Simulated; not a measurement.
# C2H5NS: atomisation energy in Python

The task is an atomisation energy, for C2H5NS. SMILES: CSC=N.

All numbers are computed with the Python package of the program. Level of theory: PBE+D4/aug-cc-pVDZ.

## Step 1: The structure

Bond lengths: C1–S2 1.737 Å, S2–C3 1.742 Å, C3–N4 1.196 Å, C1–H5 1.130 Å, C1–H6 1.127 Å, C1–H7 1.090 Å, C3–H8 1.139 Å, N4–H9 1.069 Å. Angles: C1–S2–C3 99.9°, S2–C1–H5 111.8°, S2–C1–H6 114.4°, S2–C1–H7 113.5°, H5–C1–H6 104.7°, H5–C1–H7 104.5°, H6–C1–H7 107.1°, S2–C3–N4 123.2°, S2–C3–H8 113.9°, N4–C3–H8 122.7°, C3–N4–H9 113.9°.

No structure file is read: the coordinates are typed or built in the script.

## Step 2: The code

The input, tae.py:

```python
# -*- coding: utf-8 -*-
"""Atomisation energy of C2H5NS at the given geometry."""

from collections import Counter
from dataclasses import dataclass

import dft as az


@dataclass
class RunConfig:
    basis_set: str = "aug-cc-pVDZ"
    xc: str = "pbe"
    vdw: str = "d4"


opts = RunConfig()


def total_energy(molecule, charge=0, unpaired=0):
    calc = (
        molecule.calculation()
        .basis(gaussian=opts.basis_set)
        .functional(opts.xc, dispersion=opts.vdw)
        .scf(lower_state_search="off")
    )
    if charge:
        calc = calc.charge(charge)
    if unpaired:
        calc = calc.spin("collinear", total=unpaired)
    report = calc.run().report
    if report["published_state_doubts"]:
        print("  doubts:", report["published_state_doubts"])
    return report["free_energy_ev"]

molecule = (
    az.Crystal.molecule()
    .atom("C", (-0.1511, 1.0562, -0.9256))
    .atom("S", (1.1943, -0.0089, -0.6549))
    .atom("C", (0.5357, -1.0073, 0.6113))
    .atom("N", (-0.5416, -0.8227, 1.0961))
    .atom("H", (0.0598, 1.7967, -1.7523))
    .atom("H", (-0.4288, 1.6917, -0.037))
    .atom("H", (-1.0569, 0.5406, -1.2457))
    .atom("H", (1.2635, -1.7871, 1.0095))
    .atom("H", (-0.7863, -1.5054, 1.8816))
)

# Hund ground states
unpaired = {"C": 2, "S": 2, "N": 3, "H": 1}
counts = Counter(site.symbol for site in molecule.cartesian_sites)
atom_energy = {s: total_energy(az.Crystal.molecule().atom(s, (0, 0, 0)), 0, unpaired[s]) for s in counts}
whole = total_energy(molecule, 0, 0)
for s, e in atom_energy.items():
    print(f"{s:2s} x{counts[s]}  {e:14.5f} eV")
print(f"C2H5NS: {whole:.5f} eV")
split = sum(counts[s] * e for s, e in atom_energy.items()) - whole
print(f"atomisation energy (no zero-point term): {split:.3f} eV, {split / sum(counts.values()):.3f} eV an atom")
```

## Step 3: The calls as engine input

The package turns the script's settings into the engine's input (first run):

```yaml
crystal:
  periodic: [false, false, false]
  atoms:
    - { symbol: C, position_ang: [0.0, 0.0, 0.0] }
basis:
  gaussian:
    orbitals: aug-cc-pVDZ
hamiltonian:
  xc: pbe
  dispersion: d4
magnetization:
  spin_polarized: true
  initial_magnetization: 2.0
scf:
  lower_state_search: "off"
```

## Step 4: The run

On the command line:

```console
$ python tae.py
```

What it wrote:

```text
C  x2     -1028.34873 eV
S  x1    -10828.31763 eV
N  x1     -1483.63553 eV
H  x5       -13.58459 eV
C2H5NS: -14471.40751 eV
atomisation energy (no zero-point term): 34.834 eV, 3.870 eV an atom
```

It took 3.5 s on 1 thread of Arm Neoverse V1, shared host; peak memory 0.22 GiB.

## Step 5: Inputs of later runs

The engine's inputs for some of the other runs:

Run 3, against run 1:

```diff
@@ -4 +4 @@
-    - { symbol: C, position_ang: [0.0, 0.0, 0.0] }
+    - { symbol: "N", position_ang: [0.0, 0.0, 0.0] }
@@ -13 +13 @@
-  initial_magnetization: 2.0
+  initial_magnetization: 3.0
```

Run 4, against run 1:

```diff
@@ -4 +4 @@
-    - { symbol: C, position_ang: [0.0, 0.0, 0.0] }
+    - { symbol: H, position_ang: [0.0, 0.0, 0.0] }
@@ -13 +13 @@
-  initial_magnetization: 2.0
+  initial_magnetization: 1.0
```

Run 5, against run 1:

```diff
@@ -4 +4,9 @@
-    - { symbol: C, position_ang: [0.0, 0.0, 0.0] }
+    - { symbol: C, position_ang: [-0.1511, 1.0562, -0.9256] }
+    - { symbol: S, position_ang: [1.1943, -0.0089, -0.6549] }
+    - { symbol: C, position_ang: [0.5357, -1.0073, 0.6113] }
+    - { symbol: "N", position_ang: [-0.5416, -0.8227, 1.0961] }
+    - { symbol: H, position_ang: [0.0598, 1.7967, -1.7523] }
+    - { symbol: H, position_ang: [-0.4288, 1.6917, -0.037] }
+    - { symbol: H, position_ang: [-1.0569, 0.5406, -1.2457] }
+    - { symbol: H, position_ang: [1.2635, -1.7871, 1.0095] }
+    - { symbol: H, position_ang: [-0.7863, -1.5054, 1.8816] }
@@ -11,3 +18,0 @@
-magnetization:
-  spin_polarized: true
-  initial_magnetization: 2.0
```

Lines on the test bed's own set-up are left out of the output.

A comment line of the script is reworded here; the code is as run.

## Step 6: Run by run

The 5 runs, in the order started:

| run | system | unpaired or total moment | energy (eV) | <S²> | SCF cycles | CPU time (s) |
| --- | --- | --- | --- | --- | --- | --- |
| 1 | C | 2 | -1028.3487 | 2.00 | 12 | 0.1 |
| 2 | S | 2 | -10828.3176 | 2.00 | 12 | 0.15 |
| 3 | N | 3 | -1483.6355 | 3.75 | 11 | 0.09 |
| 4 | H | 1 | -13.5846 | 0.75 | 10 | 0.04 |
| 5 | C2H5NS | not set | -14471.4075 | 0.00 | 21 | 2.6 |

Totals carry meaning only in balanced differences at one level of theory.

## Step 7: What came out

| quantity | value |
| --- | --- |
| atomisation energy, no zero point | 34.834 eV |
| runs compared | 5 |

**Reading.** Zero-point motion and spin-orbit terms of the atoms are left out, and both would lower it. 34.834 eV from the electronic energies, without the zero-point term. What to keep in mind:
- The geometry is a force-field or estimated start, not a minimum of this method, and the basis set is short of its limit. All parts are taken at fixed geometry, without zero-point energy.
- For Al to Cl the sets with a tight d function, cc-pV(X+d)Z, are usual.
